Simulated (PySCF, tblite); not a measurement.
# C₆H₅Cl: changes of charge, part 3 of 3

tblite 0.8.0 and PySCF 2.14.0. Atoms count from 0. Earlier steps stand in the parts before.

## 21. Single point (C₆H₅Cl): wB97X-D3(BJ)/6-311++G(2d,2p) in dimethylsulfoxide

Geometry: PBE0-D3(BJ)/def2-SVP.

Job settings and geometry (Å):

```
{"job": {"kind": "sp", "xc": "wB97X", "basis": "6-311++G(2d,2p)", "d3": "d3bj", "grid": 2, "solvent": "dimethylsulfoxide"}, "charge": 0, "multiplicity": 1}
Cl     3.055733     0.225048    -0.013318
C      1.326936     0.097483    -0.008141
C      0.553775     1.257826     0.008826
C     -0.835308     1.147654     0.012704
C     -1.445108    -0.106176    -0.000189
C     -0.658620    -1.257448    -0.017024
C      0.731696    -1.163425    -0.021101
H      1.043397     2.232866     0.018744
H     -1.444554     2.054423     0.025831
H     -2.534285    -0.186127     0.002843
H     -1.129178    -2.243394    -0.027148
H      1.358178    -2.056707    -0.034123
```

What it wrote:

```text
final grid: 105856 points
cycle   1  E = -692.0462559892  dE = -5.256e-04  |g| = 1.354e-02  |ddm| = 7.990e-01
cycle   2  E = -692.0463151400  dE = -5.915e-05  |g| = 8.452e-03  |ddm| = 1.949e-01
cycle   3  E = -692.0463350121  dE = -1.987e-05  |g| = 2.521e-03  |ddm| = 5.580e-02
cycle   4  E = -692.0463381262  dE = -3.114e-06  |g| = 1.125e-03  |ddm| = 4.749e-02
cycle   5  E = -692.0463386355  dE = -5.093e-07  |g| = 2.445e-04  |ddm| = 1.441e-02
cycle   6  E = -692.0463386648  dE = -2.928e-08  |g| = 8.594e-05  |ddm| = 1.824e-03
cycle   7  E = -692.0463386713  dE = -6.530e-09  |g| = 2.674e-05  |ddm| = 6.785e-04
converged SCF energy = -692.0463386713
```

It took 15 s on 1 thread of Arm Neoverse V1, shared host; peak memory 1.3 GiB.

## 22. Single point (C₆H₅Cl+ (doublet), Cl[C]1C=CC=C[CH+]1): wB97X-D3(BJ)/6-311++G(2d,2p) in dimethylsulfoxide

Geometry: PBE0-D3(BJ)/def2-SVP.

Job settings and geometry (Å):

```
{"job": {"kind": "sp", "xc": "wB97X", "basis": "6-311++G(2d,2p)", "d3": "d3bj", "grid": 2, "solvent": "dimethylsulfoxide"}, "charge": 1, "multiplicity": 2}
Cl     2.985518     0.225629    -0.144461
C      1.323495     0.098775    -0.068043
C      0.536928     1.292030    -0.016898
C     -0.828533     1.176202     0.043567
C     -1.427523    -0.110291     0.052496
C     -0.642685    -1.291799     0.006079
C      0.724606    -1.199787    -0.054680
H      1.037217     2.262679    -0.027011
H     -1.457587     2.068194     0.082534
H     -2.517364    -0.192871     0.094267
H     -1.131149    -2.268615     0.017030
H      1.364410    -2.083997    -0.092517
```

What it wrote:

```text
final grid: 105856 points
cycle   1  E = -691.7946470838  dE = -4.109e-04  |g| = 1.050e-02  |ddm| = 6.509e-01
cycle   2  E = -691.7947062504  dE = -5.917e-05  |g| = 8.096e-03  |ddm| = 3.010e-01
cycle   3  E = -691.7947452405  dE = -3.899e-05  |g| = 2.300e-03  |ddm| = 4.967e-02
cycle   4  E = -691.7947590873  dE = -1.385e-05  |g| = 1.372e-03  |ddm| = 6.323e-02
cycle   5  E = -691.7947649803  dE = -5.893e-06  |g| = 7.484e-04  |ddm| = 2.212e-02
cycle   6  E = -691.7947682058  dE = -3.226e-06  |g| = 4.719e-04  |ddm| = 1.011e-02
cycle   7  E = -691.7947693167  dE = -1.111e-06  |g| = 1.960e-04  |ddm| = 1.162e-02
cycle   8  E = -691.7947695373  dE = -2.205e-07  |g| = 1.206e-04  |ddm| = 1.536e-03
cycle   9  E = -691.7947696138  dE = -7.657e-08  |g| = 4.719e-05  |ddm| = 1.638e-03
cycle  10  E = -691.7947696248  dE = -1.101e-08  |g| = 1.499e-05  |ddm| = 9.980e-04
cycle  11  E = -691.7947696256  dE = -7.069e-10  |g| = 4.935e-06  |ddm| = 2.515e-04
converged SCF energy = -691.7947696256
```

Wall time 33 s (1 thread of Arm Neoverse V1, shared host); peak memory 1.3 GiB.

## 23. Changes of charge: wB97X-D3(BJ)/6-311++G(2d,2p)

This step combines the energies above: geometries from PBE0-D3(BJ)/def2-SVP, zero-point and thermal terms from PBE0-D3(BJ)/def2-SVP.

Job settings and geometry (Å):

```
{"job": {"kind": "rx", "dirs": [1], "geom": {"xc": "PBE0", "basis": "def2-SVP", "d3": "d3bj", "grid": 1}, "hess": 1, "level": {"xc": "wB97X", "basis": "6-311++G(2d,2p)", "d3": "d3bj", "solvents": ["dimethylsulfoxide"]}}, "charge": 0, "multiplicity": 1}
Cl     3.055733     0.225048    -0.013318
C      1.326936     0.097483    -0.008141
C      0.553775     1.257826     0.008826
C     -0.835308     1.147654     0.012704
C     -1.445108    -0.106176    -0.000189
C     -0.658620    -1.257448    -0.017024
C      0.731696    -1.163425    -0.021101
H      1.043397     2.232866     0.018744
H     -1.444554     2.054423     0.025831
H     -2.534285    -0.186127     0.002843
H     -1.129178    -2.243394    -0.027148
H      1.358178    -2.056707    -0.034123
```

Output (the driver's rows laid out field by field):

```text
ionisation and electron attachment, wB97X-D3(BJ)/6-311++G(2d,2p) // PBE0-D3(BJ)/def2-SVP

row 1
  change                  oxidation
  charge                  1
  multiplicity            2
  vertical_ev             9.1664
  vertical_s2             0.772
  formula                 C6H5Cl
  smiles                  Cl[C]1C=CC=C[CH+]1
  kept                    yes
  pieces                  1
  point_group             C2v
  adiabatic_electronic_ev 8.9936
  adiabatic_ev            8.9662
  free_energy_ev          8.9414
  s2                      0.774
  bonds_moved             0 1 1.734 1.669; 1 6 1.394 1.43; 1 2 1.394 1.43; 3 4 1.394 1.419
  spin_on                 4 C 0.409; 1 C 0.298; 0 Cl 0.195; 2 C 0.095
  charge_moved            0 Cl 0.276; 4 C 0.168; 1 C 0.098
  vertical_back_ev        8.7872
  relaxation_parent_ev    0.2064
  relaxation_ion_ev       0.1728
  reorganisation_ev       0.3792
  solution                solvent dimethylsulfoxide, absolute_potential_v 6.7933, solvation_parent_kj -13.03, solvation_ion_kj -220.29
```

Run time: 3.1 min. Hardware: 1 thread of Arm Neoverse V1, shared host; peak memory 1.3 GiB.

Energy taken up on oxidation, or given off on reduction (eV; adiabatic with zero-point energy):

```tsv
change	product	vertical	adiabatic	free energy	reorganisation	⟨S²⟩
oxidation (multiplicity 2)	Cl[C]1C=CC=C[CH+]1	9.17	8.97	8.94	0.38	0.77
```

On oxidation to multiplicity 2 charge changes most on Cl0 (+0.28 e), C4 (+0.17 e), C1 (+0.10 e); the spin sits on C4 (0.41), C1 (0.30), Cl0 (0.20); the bond Cl0–C1 goes from 1.734 to 1.669 Å; the absolute potential is 6.79 V in dimethylsulfoxide.

## 24. Summary of results

The summary covers parts 1 to 3.

| quantity | value |
| --- | --- |
| strongest single infrared mode (GFN2-xTB) | 3098 cm⁻¹, 61 km/mol |
| zero-point energy (GFN2-xTB) | 55.3 kcal/mol |
| point group | C2v |
| rotational constants (main isotopes) | 5.68, 1.58, 1.23 GHz |
| surface potential, least and greatest | -0.55 V and 1.07 V |
| ionisation energy (wB97X-D3(BJ)/ma-def2-TZVP) | vertical 9.17 eV, adiabatic 8.95 eV |
| ionisation energy (wB97X-D3(BJ)/6-311++G(2d,2p)) | vertical 9.17 eV, adiabatic 8.97 eV |

What this shows: No mode is imaginary among the 30: a minimum at this level. The strongest single mode, at 3098 cm⁻¹, has its largest shares on H9, H7 and H11 (the list is cut at 3 atoms). GFN2-xTB is a fitted tight-binding method: band positions and strengths are rough. Its intensities can rank the bands wrongly. Over 2 steps the energy fell by 0.029 eV; of the close pairs, C5–H10 changed most, 1.080 to 1.093 Å (PBE0/def2-SVP). At wB97X-D3(BJ)/ma-def2-TZVP, relaxation with the zero-point term after oxidation moves the energy taken up from 9.17 eV (vertical) to 8.95 eV (adiabatic, with zero-point energy).
